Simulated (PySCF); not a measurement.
# RhF6 (-2): ligand-field states, part 2 of 2

PySCF 2.14.0. Atoms count from 0. The steps go on from the part before.

### 6 Ligand-field states: state-averaged CASSCF (bond length × 1.02) in water

The job: settings as JSON, then the geometry in Å.

```
{"job": {"kind": "lf", "basis": {"metal": "x2c-TZVPall", "ligand": "x2c-SVPall"}, "nevpt": true, "solvent": "water", "reuse": true}, "charge": -2, "metal": "Rh", "open_shell": "d5"}
Rh     0.000000     0.000000     0.000000
F      0.000000     0.000000     1.938000
F      0.000000     0.000000    -1.938000
F      1.938000     0.000000     0.000000
F     -1.938000     0.000000     0.000000
F      0.000000     1.938000     0.000000
F     -0.000000    -1.938000     0.000000
```

Method: state-averaged CASSCF of the metal d shell, SC-NEVPT2 on the averaged canonical orbitals, state-interaction spin-orbit coupling.

The log of the run:

```text
basis functions 147, electrons 101, active (5e, 5o)
start from the orbitals of the previous structure
stage 1: DIIS on the effective Fock matrix, level shift 0.30
cycle   1  E = -5377.1289827684  dE = -5.377e+03  max|g| = 3.202e+00
cycle   2  E = -5377.9414835558  dE = -8.125e-01  max|g| = 2.329e-01
cycle   3  E = -5377.9707809291  dE = -2.930e-02  max|g| = 6.908e-02
cycle   4  E = -5377.9727304918  dE = -1.950e-03  max|g| = 3.264e-02
cycle   5  E = -5377.9739928583  dE = -1.262e-03  max|g| = 1.306e-02
cycle   6  E = -5377.9741671944  dE = -1.743e-04  max|g| = 5.540e-03
cycle   7  E = -5377.9742141916  dE = -4.700e-05  max|g| = 3.195e-03
cycle   8  E = -5377.9742307400  dE = -1.655e-05  max|g| = 1.790e-03
cycle   9  E = -5377.9742330608  dE = -2.321e-06  max|g| = 9.067e-04
cycle  10  E = -5377.9742336704  dE = -6.096e-07  max|g| = 4.420e-04
cycle  11  E = -5377.9742337702  dE = -9.984e-08  max|g| = 2.020e-04
cycle  12  E = -5377.9742337884  dE = -1.820e-08  max|g| = 8.980e-05
cycle  13  E = -5377.9742337969  dE = -8.460e-09  max|g| = 5.463e-05
cycle  14  E = -5377.9742338002  dE = -3.295e-09  max|g| = 3.874e-05
cycle  15  E = -5377.9742338013  dE = -1.110e-09  max|g| = 3.067e-05
cycle  16  E = -5377.9742338019  dE = -6.357e-10  max|g| = 2.397e-05
cycle  17  E = -5377.9742338024  dE = -4.375e-10  max|g| = 1.762e-05
cycle  18  E = -5377.9742338026  dE = -2.356e-10  max|g| = 1.293e-05
cycle  19  E = -5377.9742338027  dE = -9.550e-11  max|g| = 1.023e-05
cycle  20  E = -5377.9742338028  dE = -5.275e-11  max|g| = 8.652e-06
converged average energy = -5377.9742338028

 mult deg   label        CASSCF/cm-1   NEVPT2/cm-1
   2   3   2T2g                0.0           0.0
   4   3   4T1g            11961.3       17811.0
   4   3   4T2g            18211.4       22295.6
   2   3   2T1g            22169.1       26978.5
   6   1   6A1g            13835.3       27689.7
   2   1   2A2g            22878.1       28051.6
   2   3   2T2g            25065.1       29748.6
   2   2   2Eg             27059.2       31436.1
   2   3   2T1g            32370.5       35220.6
   2   3   2T2g            33671.9       35383.1
   2   1   2A1g            37564.1       39198.7
   4   1   4A1g            34792.2       45528.6
   4   2   4Eg             36410.4       46587.0
   2   2   2Eg             41969.7       46851.9
   4   3   4T2g            39211.9       49336.3
   4   2   4Eg             41138.3       49853.3
   2   1   2A1g            45414.3       54446.1
   4   1   4A2g            51228.6       56029.5
   2   3   2T2g            48071.3       56723.4
   2   2   2Eg             51021.5       57851.0
   4   3   4T1g            49722.5       58195.0
   2   3   2T2g            53021.7       60634.3
   2   3   2T1g            53248.4       60746.0
   2   1   2A2g            55240.6       61712.8
   2   3   2T1g            55665.0       61718.8
   2   1   2A1g            57869.4       63169.3
   2   2   2Eg             59232.4       64202.0
   2   3   2T1g            62100.4       68810.5
   2   3   2T2g            65433.9       70752.4
   2   2   2Eg             68653.5       70800.9
   4   3   4T1g            67422.0       79900.1
   2   3   2T1g            80768.8       84169.0
   4   3   4T2g            73922.1       84665.9
   2   3   2T1g            75857.8       84984.9
   2   3   2T2g            79976.0       86048.8
   2   1   2A2g            77998.3       89431.6
   2   3   2T2g            86256.4       90452.6
   2   2   2Eg             83807.0       93001.2
   2   3   2T2g            88389.5       96291.3
   2   3   2T1g            95086.9       98925.2
   2   1   2A1g            94588.3      100828.0
   2   2   2Eg            109179.8      111347.5
   2   3   2T2g           114970.1      123480.1

spin-orbit levels / cm-1
      0.00  x2  2T2g 0.98
   2336.88  x4  2T2g 0.99
  18879.44  x4  4T1g 0.93 4T2g 0.03
  19176.38  x2  4T1g 0.95
  19634.74  x4  4T1g 0.97
  19944.31  x2  4T1g 0.99
  23832.82  x2  4T2g 0.98
  23931.09  x4  4T2g 0.96 4T1g 0.03
  24152.37  x4  4T2g 0.96
  24245.17  x2  4T2g 0.96
  28179.28  x4  2T1g 0.95
  29296.28  x2  2T1g 0.98
  29726.52  x4  6A1g 0.97
  29727.74  x2  6A1g 0.96
  29814.35  x2  2A2g 0.92 2T2g 0.04
  31308.07  x2  2T2g 0.93 2A2g 0.04
  31738.37  x4  2T2g 0.95
  33317.02  x4  2Eg 0.96
  36187.38  x4  2T2g 0.57 2T1g 0.41
  37040.92  x2  2T1g 0.96
```

Run time: 12 s. Hardware: 1 thread of Arm Neoverse V2, shared host; peak memory 0.37 GiB.

Warnings kept with the result: strongly covalent, metal-shell active space is small for this complex.

From this job:

```
             quantity      value
spin-orbit constant ζ  1257 cm⁻¹
```

Powder susceptibility:

```
T (K)  χT (cm³ K/mol)  μ(eff)
    2           0.407    1.80
   20           0.416    1.82
  100           0.456    1.91
  300           0.556    2.11
```

### 7 Ligand-field states: state-averaged CASSCF (bond length × 1.05) in water

The job: settings as JSON, then the geometry in Å.

```
{"job": {"kind": "lf", "basis": {"metal": "x2c-TZVPall", "ligand": "x2c-SVPall"}, "nevpt": true, "solvent": "water", "reuse": true}, "charge": -2, "metal": "Rh", "open_shell": "d5"}
Rh     0.000000     0.000000     0.000000
F      0.000000     0.000000     1.995000
F      0.000000     0.000000    -1.995000
F      1.995000     0.000000     0.000000
F     -1.995000     0.000000     0.000000
F      0.000000     1.995000     0.000000
F     -0.000000    -1.995000     0.000000
```

Level: state-averaged CASSCF of the metal d shell, SC-NEVPT2 on the averaged canonical orbitals, state-interaction spin-orbit coupling.

The log of the run:

```text
basis functions 147, electrons 101, active (5e, 5o)
start from the orbitals of the previous structure
stage 1: DIIS on the effective Fock matrix, level shift 0.30
cycle   1  E = -5377.6281343428  dE = -5.378e+03  max|g| = 2.026e+00
cycle   2  E = -5377.9642282345  dE = -3.361e-01  max|g| = 1.355e-01
cycle   3  E = -5377.9772057026  dE = -1.298e-02  max|g| = 4.504e-02
cycle   4  E = -5377.9777942016  dE = -5.885e-04  max|g| = 2.578e-02
cycle   5  E = -5377.9786483341  dE = -8.541e-04  max|g| = 1.195e-02
cycle   6  E = -5377.9788403222  dE = -1.920e-04  max|g| = 5.319e-03
cycle   7  E = -5377.9788530150  dE = -1.269e-05  max|g| = 4.461e-03
cycle   8  E = -5377.9788883691  dE = -3.535e-05  max|g| = 1.904e-03
cycle   9  E = -5377.9788941866  dE = -5.818e-06  max|g| = 1.020e-03
cycle  10  E = -5377.9788954378  dE = -1.251e-06  max|g| = 7.666e-04
...
cycle  35  E = -5377.9788964065  dE =  5.732e-08  max|g| = 1.797e-04
cycle  36  E = -5377.9788963103  dE =  9.624e-08  max|g| = 2.529e-04
cycle  37  E = -5377.9788961660  dE =  1.442e-07  max|g| = 3.194e-04
cycle  38  E = -5377.9788959453  dE =  2.207e-07  max|g| = 4.013e-04
cycle  39  E = -5377.9788956062  dE =  3.391e-07  max|g| = 5.323e-04
cycle  40  E = -5377.9788951112  dE =  4.950e-07  max|g| = 6.979e-04
stage 2: quasi-Newton rotations from the point of smallest gradient
cycle  42  E = -5377.9788965584  dE = -4.789e-08  max|g| = 1.095e-04
cycle  43  E = -5377.9788965826  dE = -2.416e-08  max|g| = 3.204e-05
cycle  44  E = -5377.9788965837  dE = -1.161e-09  max|g| = 2.203e-05
cycle  45  E = -5377.9788965844  dE = -6.949e-10  max|g| = 3.532e-06
converged average energy = -5377.9788965844

 mult deg   label        CASSCF/cm-1   NEVPT2/cm-1
   2   3   2T2g                0.0           0.0
   4   3   4T1g             8826.7       15553.2
   4   3   4T2g            14953.1       20029.0
   6   1   6A1g             7754.9       23205.0
   2   3   2T1g            18986.0       24677.8
   2   1   2A2g            19832.0       25931.7
   2   3   2T2g            21937.5       27591.6
   2   2   2Eg             23961.7       29320.1
   2   3   2T1g            29043.1       33017.3
   2   3   2T2g            30372.9       33134.4
   2   1   2A1g            34073.4       37371.0
   4   1   4A1g            28612.6       40876.0
   4   2   4Eg             30292.8       41945.2
   2   2   2Eg             37459.0       44626.2
   4   3   4T2g            33256.4       44957.7
   4   2   4Eg             35006.7       45348.5
   2   1   2A1g            39362.5       49416.9
   4   1   4A2g            44772.7       51051.5
   2   3   2T2g            42026.0       52170.7
   2   2   2Eg             45312.2       53277.8
   4   3   4T1g            43734.5       53955.2
   2   3   2T2g            46996.3       56119.8
   2   3   2T1g            47202.4       56182.1
   2   3   2T1g            49498.9       57128.4
   2   1   2A2g            49097.1       57144.7
   2   1   2A1g            51801.8       58495.5
   2   2   2Eg             53574.2       59897.8
   2   3   2T1g            56004.7       64418.2
   2   2   2Eg             62701.2       66108.6
   2   3   2T2g            59061.4       66396.9
   4   3   4T1g            58749.8       72996.4
   4   3   4T2g            65100.9       77756.4
   2   3   2T1g            73636.2       77901.2
   2   3   2T1g            67440.3       79590.7
   2   3   2T2g            72293.9       80912.5
   2   1   2A2g            69331.6       82607.4
   2   2   2Eg             75280.7       86084.8
   2   3   2T2g            78322.1       86166.6
   2   3   2T2g            79899.5       87166.1
   2   3   2T1g            87098.7       91940.2
   2   1   2A1g            85824.3       93907.3
   2   2   2Eg            100812.1      104489.5
   2   3   2T2g           104429.8      113707.2

spin-orbit levels / cm-1
      0.00  x2  2T2g 0.98
   2362.18  x4  2T2g 0.99
  16610.29  x4  4T1g 0.92 6A1g 0.04
  16914.43  x2  4T1g 0.93 6A1g 0.04
  17415.77  x4  4T1g 0.97
  17720.50  x2  4T1g 0.99
  21622.88  x2  4T2g 0.98
  21718.94  x4  4T2g 0.96
  21911.00  x4  4T2g 0.96
  21987.08  x2  4T2g 0.96
  25358.05  x4  6A1g 0.95 4T1g 0.04
  25359.59  x2  6A1g 0.95 4T1g 0.04
  25915.81  x4  2T1g 0.95
  27027.60  x2  2T1g 0.98
  27726.27  x2  2A2g 0.92 2T2g 0.05
  29181.23  x2  2T2g 0.92 2A2g 0.04
  29606.93  x4  2T2g 0.95
  31228.89  x4  2Eg 0.96
  33965.28  x4  2T2g 0.57 2T1g 0.40
  34883.55  x2  2T1g 0.95
```

Run time: 19 s. Hardware: 1 thread of Arm Neoverse V2, shared host; peak memory 0.38 GiB.

Warnings kept with the result: strongly covalent, metal-shell active space is small for this complex.

From this job:

```csv
quantity,value
spin-orbit constant ζ,1250 cm⁻¹
```

Powder susceptibility:

```
T (K)  χT (cm³ K/mol)  μ(eff)
    2           0.418    1.83
   20           0.427    1.85
  100           0.468    1.93
  300           0.569    2.13
```

### 8 Ligand-field states: state-averaged CASSCF (bond length × 1.09) in water

The job: settings as JSON, then the geometry in Å.

```
{"job": {"kind": "lf", "basis": {"metal": "x2c-TZVPall", "ligand": "x2c-SVPall"}, "nevpt": true, "solvent": "water", "reuse": true}, "charge": -2, "metal": "Rh", "open_shell": "d5"}
Rh     0.000000     0.000000     0.000000
F      0.000000     0.000000     2.071000
F      0.000000     0.000000    -2.071000
F      2.071000     0.000000     0.000000
F     -2.071000     0.000000     0.000000
F      0.000000     2.071000     0.000000
F     -0.000000    -2.071000     0.000000
```

Level: state-averaged CASSCF of the metal d shell, SC-NEVPT2 on the averaged canonical orbitals, state-interaction spin-orbit coupling.

The log of the run:

```text
basis functions 147, electrons 101, active (5e, 5o)
start from the orbitals of the previous structure
stage 1: DIIS on the effective Fock matrix, level shift 0.30
cycle   1  E = -5377.5006108064  dE = -5.378e+03  max|g| = 2.127e+00
cycle   2  E = -5377.9400335408  dE = -4.394e-01  max|g| = 1.513e-01
cycle   3  E = -5377.9580090436  dE = -1.798e-02  max|g| = 4.833e-02
cycle   4  E = -5377.9586000674  dE = -5.910e-04  max|g| = 3.270e-02
cycle   5  E = -5377.9598739273  dE = -1.274e-03  max|g| = 1.699e-02
cycle   6  E = -5377.9603543525  dE = -4.804e-04  max|g| = 8.322e-03
cycle   7  E = -5377.9603023047  dE =  5.205e-05  max|g| = 9.072e-03
cycle   8  E = -5377.9603901440  dE = -8.784e-05  max|g| = 6.763e-03
cycle   9  E = -5377.9604419275  dE = -5.178e-05  max|g| = 4.451e-03
cycle  10  E = -5377.9604521864  dE = -1.026e-05  max|g| = 3.893e-03
cycle  11  E = -5377.9604528894  dE = -7.030e-07  max|g| = 3.870e-03
cycle  12  E = -5377.9604527844  dE =  1.051e-07  max|g| = 3.887e-03
cycle  13  E = -5377.9604554414  dE = -2.657e-06  max|g| = 3.702e-03
cycle  14  E = -5377.9604595916  dE = -4.150e-06  max|g| = 3.392e-03
cycle  15  E = -5377.9604626625  dE = -3.071e-06  max|g| = 3.155e-03
cycle  16  E = -5377.9604638818  dE = -1.219e-06  max|g| = 3.058e-03
cycle  17  E = -5377.9604636216  dE =  2.603e-07  max|g| = 3.101e-03
cycle  18  E = -5377.9604628405  dE =  7.810e-07  max|g| = 3.169e-03
cycle  19  E = -5377.9604636751  dE = -8.346e-07  max|g| = 3.021e-03
cycle  20  E = -5377.9604624751  dE =  1.200e-06  max|g| = 3.135e-03
cycle  21  E = -5377.9604601455  dE =  2.330e-06  max|g| = 3.165e-03
cycle  22  E = -5377.9604563010  dE =  3.845e-06  max|g| = 3.122e-03
cycle  23  E = -5377.9604467518  dE =  9.549e-06  max|g| = 3.153e-03
cycle  24  E = -5377.9604259083  dE =  2.084e-05  max|g| = 3.140e-03
cycle  25  E = -5377.9603812163  dE =  4.469e-05  max|g| = 4.113e-03
cycle  26  E = -5377.9602713839  dE =  1.098e-04  max|g| = 6.216e-03
stage 2: quasi-Newton rotations from the point of smallest gradient
cycle  28  E = -5377.9604636947  dE = -1.963e-08  max|g| = 3.715e-03
cycle  29  E = -5377.9604813251  dE = -1.763e-05  max|g| = 3.475e-04
cycle  30  E = -5377.9604816567  dE = -3.316e-07  max|g| = 1.631e-04
cycle  31  E = -5377.9604817455  dE = -8.882e-08  max|g| = 8.441e-05
cycle  32  E = -5377.9604817536  dE = -8.060e-09  max|g| = 2.220e-05
cycle  33  E = -5377.9604817543  dE = -6.958e-10  max|g| = 5.021e-06
converged average energy = -5377.9604817543

 mult deg   label        CASSCF/cm-1   NEVPT2/cm-1
   2   3   2T2g                0.0           0.0
   4   3   4T1g             5282.7       13561.4
   4   3   4T2g            11229.5       18023.5
   6   1   6A1g             1063.9       19276.0
   2   3   2T1g            15324.9       22576.2
   2   1   2A2g            16386.0       24109.8
   2   3   2T2g            18378.5       25725.0
   2   2   2Eg             20439.1       27511.2
   2   3   2T1g            25208.8       31090.4
   2   3   2T2g            26517.1       31092.4
   4   1   4A1g            21678.8       36586.0
   2   1   2A1g            29705.0       37128.5
   4   2   4Eg             23469.6       37648.0
   4   3   4T2g            26679.1       41076.8
   4   2   4Eg             28181.1       41308.6
   2   2   2Eg             32054.6       42631.2
   2   1   2A1g            32840.1       43382.1
   4   1   4A2g            37473.2       46208.8
   2   3   2T2g            35310.1       47990.5
   2   2   2Eg             38957.5       49131.3
   4   3   4T1g            37069.7       50311.6
   2   3   2T2g            40267.0       51964.5
   2   3   2T1g            40479.3       51988.7
   2   3   2T1g            42595.6       52866.0
   2   1   2A2g            42223.4       52919.7
   2   1   2A1g            45018.4       54056.7
   2   2   2Eg             47301.6       56062.9
   2   3   2T1g            49175.2       60453.2
   2   2   2Eg             56170.0       61621.3
   2   3   2T2g            51854.9       62505.2
   4   3   4T1g            49411.8       66577.3
   4   3   4T2g            55517.3       71313.8
   2   3   2T1g            65782.1       72691.4
   2   3   2T1g            58036.4       73709.2
   2   3   2T2g            63779.9       75489.3
   2   1   2A2g            59957.7       76306.6
   2   3   2T2g            71398.8       79352.8
   2   2   2Eg             66062.1       79576.4
   2   3   2T2g            68824.5       81777.4
   2   3   2T1g            78478.0       85257.1
   2   1   2A1g            76264.0       87321.4
   2   2   2Eg             91724.3       97882.2
   2   3   2T2g            93398.4      104064.5

spin-orbit levels / cm-1
      0.00  x2  2T2g 0.97
   2385.77  x4  2T2g 0.98
  14587.36  x4  4T1g 0.89 6A1g 0.06
  14893.35  x2  4T1g 0.90 6A1g 0.07
  15460.64  x4  4T1g 0.97
  15760.63  x2  4T1g 0.99
  19678.88  x2  4T2g 0.98
  19767.19  x4  4T2g 0.96
  19915.67  x4  4T2g 0.95
  19973.27  x2  4T2g 0.96
  21569.73  x2  6A1g 0.92 4T1g 0.07
  21575.16  x4  6A1g 0.91 4T1g 0.07
  23854.99  x4  2T1g 0.95
  24951.95  x2  2T1g 0.98
  25935.71  x2  2A2g 0.92 2T2g 0.05
  27340.63  x2  2T2g 0.91 2A2g 0.05
  27758.36  x4  2T2g 0.95
  29442.42  x4  2Eg 0.96
  31973.81  x4  2T2g 0.59 2T1g 0.38
  33020.19  x2  2T1g 0.95
```

It took 16 s on 1 thread of Arm Neoverse V2, shared host; peak memory 0.38 GiB.

Warnings kept with the result: strongly covalent, metal-shell active space is small for this complex.

Key values:

| quantity | value |
| --- | --- |
| spin-orbit constant ζ | 1238 cm⁻¹ |

Powder susceptibility:

| T (K) | χT (cm³ K/mol) | μ(eff) |
| --- | --- | --- |
| 2 | 0.432 | 1.86 |
| 20 | 0.442 | 1.88 |
| 100 | 0.483 | 1.97 |
| 300 | 0.586 | 2.17 |

### 9 The runs side by side

From the NEVPT2 states (cm⁻¹; the spread is that of the fitted one-electron ligand-field levels):

```csv
step,setting,ground state,next state,orbital spread,Racah B,ζ,"μ(eff), 300 K"
2,as given,2T2g,4T1g at 19714,30784,732,1261,2.09
3,bond length × 0.92,2T2g,4T1g at 31093,42992,669,1275,2.02
4,bond length × 0.95,2T2g,4T1g at 26053,37704,700,1271,2.05
5,bond length × 0.98,2T2g,4T1g at 21963,33234,728,1265,2.08
6,bond length × 1.02,2T2g,4T1g at 17811,28723,726,1257,2.11
7,bond length × 1.05,2T2g,4T1g at 15553,26123,721,1250,2.13
8,bond length × 1.09,2T2g,4T1g at 13561,23572,712,1238,2.17
```

### 10 Outcome

The summary covers parts 1 to 2.

```
                                                         quantity       value
   spin-orbit constant ζ (step 2, state-averaged CASSCF in water)   1261 cm⁻¹
ground multiplicity, μ(eff) at 300 K (step 2, 6 donors at 1.90 Å)  2, 2.09 μB
ground multiplicity, μ(eff) at 300 K (step 3, 6 donors at 1.75 Å)  2, 2.02 μB
ground multiplicity, μ(eff) at 300 K (step 4, 6 donors at 1.80 Å)  2, 2.05 μB
ground multiplicity, μ(eff) at 300 K (step 5, 6 donors at 1.86 Å)  2, 2.08 μB
ground multiplicity, μ(eff) at 300 K (step 6, 6 donors at 1.94 Å)  2, 2.11 μB
ground multiplicity, μ(eff) at 300 K (step 7, 6 donors at 2.00 Å)  2, 2.13 μB
ground multiplicity, μ(eff) at 300 K (step 8, 6 donors at 2.07 Å)  2, 2.17 μB
```

In step 2, χT goes from 0.40 at 2 K to 0.55 cm³ K/mol at 300 K, as higher levels fill or mix in. The spread of the ligand-field levels runs from 23572 cm⁻¹ (bond length × 1.09) to 42992 cm⁻¹ (bond length × 0.92); μ(eff) at 300 K: 2.02 to 2.17 μB. The bonding is strongly covalent, and an active space of the metal's shell alone is small for it, so these values are rough.
